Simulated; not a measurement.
# LuTl: the cost of one run

Program: an electronic-structure code. Level of theory: DFT PBE, scalar-relativistic, plane waves, PAW. These are calculated values, not measurements.

## Step 1: The starting structure

It takes space group P-6m2 (No. 187, hexagonal). The conventional cell has a = 3.644 Å, b = 3.644 Å, c = 5.703 Å, α = 90.00°, β = 90.00°, γ = 120.00°. Lu (site symmetry -6m2) is surrounded by 6 Tl at 3.54 Å and 6 Lu at 3.64 Å. Around Tl (site symmetry -6m2) lie 6 Lu at 3.54 Å and 6 Tl at 3.64 Å.

Coordinates:

```
CELL_PARAMETERS angstrom
3.64426 0.00000 0.00000
-1.82213 3.15602 0.00000
0.00000 0.00000 5.70260
ATOMIC_POSITIONS crystal
Lu 0.33333 0.66667 0.00000
Tl 0.66667 0.33333 0.50000
```

A structure generator made this guess: species swapped into a database cell of HfTi (P-6m2, No. 187), with Tl on the Hf sites and Lu on the Ti sites. Its size is a rough estimate.

## Step 2: The guess as it stands, on a coarse mesh

Contents of input.yaml:

```yaml
crystal:
  lattice:
    - [3.64425611, 0.0, 0.0]
    - [-1.82212806, 3.15601837, 0.0]
    - [0.0, 0.0, 5.70259646]
  atoms:
    - { symbol: Lu, position: [0.33333333, 0.66666667, 0.0] }
    - { symbol: Tl, position: [0.66666667, 0.33333333, 0.5] }
basis:
  ecutwfc: 420
kpoints:
  mp_grid: { grid: [6, 6, 4] }
hamiltonian:
  xc: pbe
scf:
  occupations: { method: gaussian, width: 0.1 }
  lower_state_search: "off"
output:
  forces: true
  stress: true
  eigenvalues: true
```

Launch:

```sh
$ dft run input.yaml --threads 1 --pin off --max-ram 2560MiB --backend cpu --events-out ev --progress --plain --runs-dir out
```

Q: Estimate wall time and peak memory on 1 thread of Arm Neoverse V2, shared host.

About 2.7 s, with a peak of 0.33 GiB.
